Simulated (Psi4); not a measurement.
# GaH2OF (SMILES [OH][GaH][F]): M06-2X/cc-pVDZ

What is the vertical singlet–triplet gap of GaH2OF at M06-2X/cc-pVDZ? 

Program for the calculation: Psi4 1.11.

## 1. The system as given

The species is GaH2OF (5 atoms), meant as a singlet with charge 0. As SMILES, `[OH][GaH][F]`. The coordinates come from a PBE0-D4/def2-TZVP relaxation. This is one conformer, not always the lowest.

Bond lengths: O1–Ga2 1.771 Å, Ga2–F3 1.746 Å, O1–H4 0.959 Å, Ga2–H5 1.545 Å. Angles: O1–Ga2–F3 111.1°, O1–Ga2–H5 128.8°, F3–Ga2–H5 120.0°, Ga2–O1–H4 114.5°.

## 2. The energy at M06-2X/cc-pVDZ

The input, job.py:

```python
import psi4

psi4.set_memory('2200 MB')
psi4.set_num_threads(1)
psi4.set_output_file('fgah2o.out', False)

m = psi4.geometry("""
0 1
O     -1.130400    -0.588700    -0.283800
Ga     0.383700     0.280500     0.015600
F      0.438300     1.777800    -0.881200
H     -1.210600    -1.420700     0.187200
H      1.569000    -0.122600     0.920900
symmetry c1
no_reorient
no_com
""")

psi4.set_options(dict(puream=True, e_convergence=1e-09, d_convergence=1e-08, scf_type='pk', dft_radial_points=99, dft_spherical_points=590))

result, w = psi4.energy('m06-2x/cc-pVDZ', return_wfn=True)
psi4.oeprop(w, 'MULLIKEN_CHARGES', 'DIPOLE', 'QUADRUPOLE', title='M06-2X')
print(f'm06-2x/cc-pVDZ energy: {result:.10f} Eh')
```

Launch:

```bash
$ python job.py
```

fgah2o.out:

```text
[...]
  Running in c1 symmetry.
[...]
  Nuclear repulsion =  198.339104248547613
[...]
  Multiplicity = 1
[...]
  Nalpha       = 25
  Nbeta        = 25
[...]
    Number of basis functions: 65
[...]
   @RKS iter   1: -2100.56553859925725   -3.90200e+00   1.51985e-02 DIIS/ADIIS
[...]
   @RKS iter  11: -2101.09673458573661   -1.81899e-12   5.30079e-09 DIIS
[...]
    Orbital Energies [Eh]
    ---------------------
    Doubly Occupied:
       1A   -374.814740     2A    -46.692788     3A    -41.451336
       4A    -41.447758     5A    -41.447443     6A    -25.201223
       7A    -19.638379     8A     -5.814036     9A     -4.090092
      10A     -4.082418    11A     -4.081064    12A     -1.264744
      13A     -1.119882    14A     -1.046876    15A     -1.044977
      16A     -1.044151    17A     -1.037590    18A     -1.020999
      19A     -0.582492    20A     -0.515730    21A     -0.465543
      22A     -0.464830    23A     -0.453479    24A     -0.397783
      25A     -0.392815
[...]
  @RKS Final Energy: -2101.09673458573661
   => Energetics <=
    Nuclear Repulsion Energy =            198.3391042485476135
    One-Electron Energy =               -3323.8464606352636110
    Two-Electron Energy =                1069.3482778627937932
    DFT Exchange-Correlation Energy =     -44.9376560618142662
    Empirical Dispersion Energy =           0.0000000000000000
    VV10 Nonlocal Energy =                  0.0000000000000000
    Total Energy =                      -2101.0967345857366126
[...]
 Multipole Moments:
 ------------------------------------------------------------------------------------
     Multipole            Electronic (a.u.)      Nuclear  (a.u.)        Total (a.u.)
 ------------------------------------------------------------------------------------
 L = 1.  Multiply by 2.5417464519 to convert [e a0] to [Debye]
 Dipole X            :        -13.1703980           13.5202345            0.3498365
 Dipole Y            :        -35.8873019           34.8518410           -1.0354610
 Dipole Z            :         17.1042951          -16.2695971            0.8346980
 Magnitude           :                                                    1.3752402
 L = 2.  Multiply by 1.3450342976 to convert [e a0^2] to [Debye ang]
 Quadrupole XX       :        -94.2354603           73.0022250          -21.2332353
 Quadrupole XY       :        -61.6297269           61.4245394           -0.2051875
[...]
  Mulliken Charges: (a.u.)
   Center  Symbol    Alpha    Beta     Spin     Total
       1     O     4.22635  4.22635  0.00000 -0.45270
       2    GA    15.09168 15.09168  0.00000  0.81664
       3     F     4.71453  4.71453  0.00000 -0.42905
       4     H     0.41024  0.41024  0.00000  0.17953
       5     H     0.55721  0.55721  0.00000 -0.11442
   Total alpha = 25.00000, Total beta = 25.00000, Total charge = -0.00000
```

The script printed:

```text
m06-2x/cc-pVDZ energy: -2101.0967345857 Eh
```

Wall time 26 s (1 thread of Intel Xeon Platinum 8259CL at 2.50GHz (Skylake/Cascade Lake), shared host); peak memory 1.6 GiB.

## 3. The triplet: energy and gradient at UM06-2X/cc-pVDZ

The input, input.in:

```
memory 2200 mb

molecule m {
  0 3
  O
  Ga 1 1.771341
  F 2 1.746178 1 111.14217
  H 1 0.959425 2 114.45664 3 -179.98694
  H 2 1.54499 3 120.04423 1 -179.99747
  units angstrom
  symmetry c1
  no_reorient
  no_com
}

set {
  reference uks
  puream true
  e_convergence 1e-09
  d_convergence 1e-08
  scf_type pk
  dft_radial_points 99
  dft_spherical_points 590
  maxiter 100
}

e, wfn = gradient("m06-2x/cc-pVDZ", return_wfn=True)
oeprop(wfn, "QUADRUPOLE", "DIPOLE", "WIBERG_LOWDIN_INDICES")
print_variables()
```

Launch:

```bash
$ psi4 -i input.in -o input.out -n 1
```

input.out:

```text
[...]
  Running in c1 symmetry.
[...]
  Nuclear repulsion =  198.339106468421306
[...]
  Multiplicity = 3
[...]
  Nalpha       = 26
  Nbeta        = 24
[...]
    Number of basis functions: 65
[...]
   @UKS iter   1: -2100.16532196353910   -3.50178e+00   1.59980e-02 ADIIS/DIIS
[...]
   @UKS iter  32: -2100.84020962310160    9.09495e-13   1.81914e-09 DIIS
[...]
   @S^2 Observed:                2.010377480E+00
[...]
    Orbital Energies [Eh]
    ---------------------
    Alpha Occupied:
       1A   -374.792866     2A    -46.672383     3A    -41.430447
       4A    -41.428033     5A    -41.426986     6A    -25.182161
       7A    -19.870197     8A     -5.795037     9A     -4.068021
      10A     -4.066454    11A     -4.062111    12A     -1.335011
      13A     -1.247559    14A     -1.030458    15A     -1.027021
      16A     -1.026885    17A     -1.020233    18A     -1.015790
      19A     -0.753144    20A     -0.672734    21A     -0.637722
      22A     -0.499716    23A     -0.456065    24A     -0.447924
      25A     -0.398121    26A     -0.139728
    Alpha Virtual:
[...]
  @UKS Final Energy: -2100.84020962310160
   => Energetics <=
    Nuclear Repulsion Energy =            198.3391064684213063
    One-Electron Energy =               -3322.6671626526576802
    Two-Electron Energy =                1068.3586080236275393
    DFT Exchange-Correlation Energy =     -44.8707614624931637
    Empirical Dispersion Energy =           0.0000000000000000
    VV10 Nonlocal Energy =                  0.0000000000000000
    Total Energy =                      -2100.8402096231016003
[...]
  -Total Gradient:
     Atom            X                  Y                   Z
    ------   -----------------  -----------------  -----------------
       1       -0.000069065327     0.025230633839     0.100262292649
       2       -0.000010424805    -0.018643175179    -0.125847441705
       3        0.000028860243     0.023823586758     0.003164452156
       4        0.000060148034    -0.024342897190     0.014640635453
       5       -0.000008597744    -0.006041609040     0.007865586766
[...]
 Multipole Moments:
 ------------------------------------------------------------------------------------
     Multipole            Electronic (a.u.)      Nuclear  (a.u.)        Total (a.u.)
 ------------------------------------------------------------------------------------
 L = 1.  Multiply by 2.5417464519 to convert [e a0] to [Debye]
 Dipole X            :         -0.0026047            0.0002558           -0.0023490
 Dipole Y            :         -0.6187459            1.9566879            1.3379420
 Dipole Z            :          0.5172744           -2.6581286           -2.1408542
 Magnitude           :                                                    2.5245496
 L = 2.  Multiply by 1.3450342976 to convert [e a0^2] to [Debye ang]
 Quadrupole XX       :        -23.7446119            0.0000002          -23.7446118
 Quadrupole XY       :         -0.0022498            0.0011167           -0.0011331
[...]
```

Wall time 99 s (1 thread of Intel Xeon Platinum 8259CL at 2.50GHz (Skylake/Cascade Lake), shared host); peak memory 1.6 GiB.

## 4. Outcome

At M06-2X/cc-pVDZ:

| quantity | value |
| --- | --- |
| singlet: total energy | -2101.09673 Eh |
| singlet: dipole moment | 3.50 D |
| singlet: HOMO energy | -10.69 eV |
| singlet: LUMO energy | -0.26 eV |
| singlet: HOMO–LUMO gap | 10.43 eV |
| triplet: total energy | -2100.84021 Eh |
| triplet: dipole moment | 6.42 D |
| triplet: HOMO energy (highest over α and β) | -3.80 eV |
| triplet: ⟨S²⟩ | 2.010 |
| triplet: largest force on an atom | 6.542 eV/Å |
| vertical energy of the triplet above the singlet | 6.980 eV |

**Reading.** At this shape the triplet lies 6.98 eV (161 kcal/mol) above the singlet. Mulliken charges (singlet) run from -0.45 on O1 to +0.82 on Ga2; they depend strongly on the basis.
